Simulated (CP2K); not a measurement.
# CH5FO3Sn (SMILES C[O][Sn]([OH])([OH])[F]) at AM1

What is the vertical ionisation energy of CH5FO3Sn at AM1? 

The results are computed with CP2K 2026.2.

2 further runs of the same task are left out: 2 set aside as unsound or not needed.

## (1) The structure to begin with

CH5FO3Sn: 11 atoms, total charge 0, spin state singlet. As SMILES, `C[O][Sn]([OH])([OH])[F]`. Geometry: a rough force-field guess. This is one conformer, not always the lowest.

Bond lengths: C1–O2 1.434 Å, O2–Sn3 2.006 Å, Sn3–O4 2.073 Å, Sn3–O5 1.960 Å, Sn3–F6 1.952 Å, C1–H7 1.131 Å, C1–H8 1.044 Å, C1–H9 1.080 Å, O4–H10 0.971 Å, O5–H11 0.951 Å. Some angles: C1–O2–Sn3 109.1°, O2–Sn3–O4 107.8°, O2–Sn3–O5 110.3°, O2–Sn3–F6 109.2°, O4–Sn3–O5 110.4°, O4–Sn3–F6 108.0°, O5–Sn3–F6 111.0°, O2–C1–H7 106.5°, O2–C1–H8 109.9°, O2–C1–H9 108.0°.

## (2) Energy and gradient at AM1

qs.inp reads:

```
&GLOBAL
  PROJECT qs
  RUN_TYPE ENERGY_FORCE
  PRINT_LEVEL MEDIUM
&END GLOBAL

&FORCE_EVAL
  METHOD Quickstep
  &DFT
    CHARGE 0
    MULTIPLICITY 1
    &QS
      METHOD AM1
      EPS_DEFAULT 1.0E-10
      &SE
        &COULOMB
          CUTOFF [angstrom] 50
          RC_RANGE [angstrom] 0
        &END COULOMB
        &EXCHANGE
          CUTOFF [angstrom] 50
          RC_RANGE [angstrom] 0
        &END EXCHANGE
      &END SE
    &END QS
    ! no periodic images
    &POISSON
      PERIODIC NONE
      POISSON_SOLVER ANALYTIC
    &END POISSON
    ! SCF settings
    &SCF
      SCF_GUESS ATOMIC
      EPS_SCF 1.0E-07
      MAX_SCF 30
      &OT ON
        MINIMIZER DIIS
        PRECONDITIONER FULL_SINGLE_INVERSE
      &END OT
      &OUTER_SCF
        EPS_SCF 1.0E-07
        MAX_SCF 10
      &END OUTER_SCF
    &END SCF
    ! extra output
    &PRINT
      &MOMENTS
        PERIODIC F
        REFERENCE COM
        MAX_MOMENT 1
      &END MOMENTS
      &MO_CUBES
        NLUMO 5
        NHOMO -1
        WRITE_CUBE F
      &END MO_CUBES
      &HIRSHFELD OFF
      &END HIRSHFELD
    &END PRINT
  &END DFT
  ! structure
  &SUBSYS
    ! box in angstrom
    &CELL
      ABC [angstrom] 15.2 17 15.5
      PERIODIC NONE
    &END CELL
    &COORD
      SCALED T
      C    0.53048684   0.41003235   0.51267742
      O    0.50213816   0.46424412   0.57785806
      Sn   0.48523684   0.57067941   0.52445161
      O    0.60479605   0.60575588   0.47287097
      O    0.39520395   0.56599706   0.43408387
      F    0.45271053   0.64589118   0.61413548
      H    0.47711184   0.40909118   0.46185806
      H    0.53855263   0.35410882   0.53938710
      H    0.59132895   0.43182647   0.48572258
      H    0.60304605   0.57675000   0.41895484
      H    0.42413816   0.54304412   0.38586452
    &END COORD
  &END SUBSYS
  ! extra output
  &PRINT
    &FORCES ON
    &END FORCES
  &END PRINT
&END FORCE_EVAL
```

On the command line:

```
$ OMP_NUM_THREADS=1 cp2k.psmp -i qs.inp > qs.out 2>&1
```

Standard output:

```text
CP2K| version string:                                       CP2K version 2026.2
[...]
 GLOBAL| Method name                                                        CP2K
[...]
 GLOBAL| Run type                                                   ENERGY_FORCE
[...]
                             - Atoms:                                         11
[...]
                             - Spherical basis functions:                     29
[...]
 Number of electrons:                                                         38
[...]
     1 OT DIIS     0.80E-01    0.0     0.32372036       -55.5184641362 -5.55E+01
[...]
    25 OT DIIS     0.80E-01    0.0     0.00000007       -63.4122171156 -1.68E-12
  *** SCF run converged in    25 steps ***
  Core-core repulsion energy [eV]:                           3073.31428248583916
  Core Hamiltonian energy [eV]:                             -2903.14749840134209
  Two-electron integral energy [eV]:                        -3791.40193042693727
  Electronic energy [eV]:                                   -4798.84846361481050
  Total energy [eV]:                                        -1725.53418112897202
  Atomic reference energy [eV]:                              1719.48130246820301
  Heat of formation [kcal/mol]:                              -139.58270893645516
[...]
 SE_DIPOLE| Moment [Debye]         -0.67132354       2.57819674       3.29358356
 SE_DIPOLE| Derivative [a.u.]       0.00000000       0.00000000       0.00000000
 *** WARNING in qs_scf_post_se.F:140 :: Printing of MO cube files not ***
 *** implemented for Semi-Empirical method.                           ***
 ENERGY| Total FORCE_EVAL ( QS ) energy [hartree]            -63.412217115640814
 FORCES| Atomic forces [hartree/bohr]
 FORCES|   Atom     x               y               z               |f|
 FORCES|      1 -4.29469463E-02  6.58007089E-02  3.30049375E-03   7.86451953E-02
 FORCES|      2  1.10162401E-02 -3.94965735E-02 -8.21301705E-03   4.18185427E-02
 FORCES|      3  2.61507480E-02  4.18709017E-02  4.39038398E-02   6.60649769E-02
 FORCES|      4 -1.76698353E-02 -1.69507572E-02 -1.33360375E-02   2.78819143E-02
 FORCES|      5 -1.86792555E-02 -3.12504061E-03 -2.66155669E-02   3.26660201E-02
 FORCES|      6  4.12770695E-03 -1.34574532E-02 -1.41135816E-02   1.99332435E-02
 FORCES|      7  3.25316637E-03 -5.10489952E-03 -1.85559400E-03   6.33137581E-03
 FORCES|      8  4.54722855E-03 -4.67827441E-02  2.66647336E-02   5.40398969E-02
 FORCES|      9  2.71098811E-02  5.61297311E-03 -1.41566807E-02   3.10944164E-02
 FORCES|     10  9.81452319E-03  1.17238722E-02  1.05809053E-02   1.85938055E-02
 FORCES|     11 -6.72345722E-03 -9.09877734E-05 -6.15949477E-03   9.11880099E-03
 FORCES| Sum    -4.30211422E-16  4.44089210E-16 -9.92261828E-16
 FORCES| Total atomic force                                       1.16913670E-15
[...]
```

Run time: 1.2 s. Hardware: 1 thread of Intel Xeon 6975P-C (Granite Rapids), shared host; peak memory 0.19 GiB.

## (3) The doublet cation, same level

molecule.inp reads:

```
&FORCE_EVAL
    METHOD Quickstep
    &DFT
        CHARGE 1
        MULTIPLICITY 2
        UNRESTRICTED_KOHN_SHAM T
        &QS
            METHOD AM1
            EPS_DEFAULT 1.0E-10
            &SE
                &COULOMB
                    CUTOFF [angstrom] 50
                    RC_RANGE [angstrom] 0
                &END
                &EXCHANGE
                    CUTOFF [angstrom] 50
                    RC_RANGE [angstrom] 0
                &END
            &END
        &END
        &POISSON
            PERIODIC NONE
            POISSON_SOLVER ANALYTIC
        &END
        &SCF
            SCF_GUESS ATOMIC
            EPS_SCF 1.0E-07
            MAX_SCF 50
            &OT
                MINIMIZER CG
                PRECONDITIONER FULL_ALL
            &END
            &OUTER_SCF
                EPS_SCF 1.0E-07
                MAX_SCF 10
            &END
        &END
        &PRINT
            &MOMENTS
                PERIODIC F
                REFERENCE COM
                MAX_MOMENT 1
            &END
            &MO_CUBES
                NLUMO 3
                NHOMO -1
                WRITE_CUBE F
            &END
            &HIRSHFELD OFF
            &END
        &END
    &END
    &SUBSYS
        &CELL
            ABC 15.2 17 15.5
            PERIODIC NONE
        &END
        &COORD
            SCALED T
            C    0.53048684   0.41003235   0.51267742
            O    0.50213816   0.46424412   0.57785806
            Sn   0.48523684   0.57067941   0.52445161
            O    0.60479605   0.60575588   0.47287097
            O    0.39520395   0.56599706   0.43408387
            F    0.45271053   0.64589118   0.61413548
            H    0.47711184   0.40909118   0.46185806
            H    0.53855263   0.35410882   0.53938710
            H    0.59132895   0.43182647   0.48572258
            H    0.60304605   0.57675000   0.41895484
            H    0.42413816   0.54304412   0.38586452
        &END
    &END
    &PRINT
        &FORCES ON
        &END
    &END
&END

&GLOBAL
    PROJECT_NAME molecule
    RUN_TYPE ENERGY_FORCE
    PRINT_LEVEL MEDIUM
&END
```

On the command line:

```
$ OMP_NUM_THREADS=1 cp2k.psmp -i molecule.inp > molecule.out 2>&1
```

Standard output, shortened:

```text
CP2K| version string:                                       CP2K version 2026.2
[...]
 GLOBAL| Method name                                                        CP2K
[...]
 GLOBAL| Run type                                                   ENERGY_FORCE
[...]
                             - Atoms:                                         11
[...]
                             - Spherical basis functions:                     29
[...]
 Number of electrons:                                                         19
[...]
     1 OT CG       0.15E+00    0.0     0.18089552       -55.0053905561 -5.50E+01
[...]
    21 OT CG       0.16E+01    0.0     0.00000008       -63.0277047531 -9.34E-12
  *** SCF run converged in    21 steps ***
  Core-core repulsion energy [eV]:                           3073.31428248583916
  Core Hamiltonian energy [eV]:                             -2845.68169743303179
  Two-electron integral energy [eV]:                        -3885.40730537410946
  Electronic energy [eV]:                                   -4788.38535012008651
  Total energy [eV]:                                        -1715.07106763424713
  Atomic reference energy [eV]:                              1719.48130246820301
  Heat of formation [kcal/mol]:                               101.70243939620948
[...]
 SE_DIPOLE| Moment [Debye]         -1.91556648       8.18515030       3.08677143
 SE_DIPOLE| Derivative [a.u.]       0.00000000       0.00000000       0.00000000
 *** WARNING in qs_scf_post_se.F:140 :: Printing of MO cube files not ***
 *** implemented for Semi-Empirical method.                           ***
 ENERGY| Total FORCE_EVAL ( QS ) energy [hartree]            -63.027704753102327
[...]
```

Run time: 1.9 s. Hardware: 1 thread of Intel Xeon 6975P-C (Granite Rapids), shared host; peak memory 0.19 GiB.

## (4) Outcome

At AM1:

```
                                                   quantity            value
                             singlet CH5FO3Sn: total energy     -63.41222 Eh
                            singlet CH5FO3Sn: dipole moment           4.24 D
singlet CH5FO3Sn: heat of formation at this unrelaxed shape  -139.6 kcal/mol
                 singlet CH5FO3Sn: largest force on an atom       4.044 eV/Å
                               doublet cation: total energy     -63.02770 Eh
  doublet cation: heat of formation at this unrelaxed shape   101.7 kcal/mol
                   doublet cation: largest force on an atom       6.439 eV/Å
         vertical ionisation energy (to the doublet cation)        10.463 eV
```

Removing an electron at fixed nuclei costs 10.46 eV (1010 kJ/mol). The largest force (singlet CH5FO3Sn) is 4.04 eV/Å: the shape isn't a stationary point for this species at this level.
